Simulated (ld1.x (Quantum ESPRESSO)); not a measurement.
# A TM potential for fluorine, from input to tests, part 2 of 2

Task: generate the file, and judge it by its errors in other configurations, its logarithmic derivatives, its ghosts and its cutoff.

ld1.x (Quantum ESPRESSO) 7.5; LDA (PW92), scalar-relativistic. Earlier steps stand in the parts before.

## Step 6: Summary of results

What follows sums up all 2 parts.

```
                                                quantity                   value
               cutoffs for 10 and 1 mRy, occupied levels       110 Ry and 260 Ry
                                            bound ghosts              none found
         largest test error (AE − PS), unpolarised tests  +2587 meV, for 2s2 2p1
largest phase difference near zero energy, channels read               0.016 rad
```

The worst unpolarised test, 2s2 2p1, is off by 2587 meV on 200.1 eV; by total energies transferability rates as poor. That test lies far up in energy; among those under 40 eV, nearer to bonding, the largest error is 78 meV. Freezing the core alone would shift it much less, so the error comes from the pseudisation. The potential is hard: the looser tolerance needs 110 Ry. The slowest occupied level is 2s: taken alone it needs 230 Ry to come within 1 mRy, against 80 Ry for 2p. The Bessel-basis test finds no level below the valence levels. Near zero energy the phases of the channels with partial waves agree within 0.016 rad. These are tests on the free atom; a crystal test is still owed.

Run time: the run behind this took 3 s of wall time on one thread (processor not recorded).
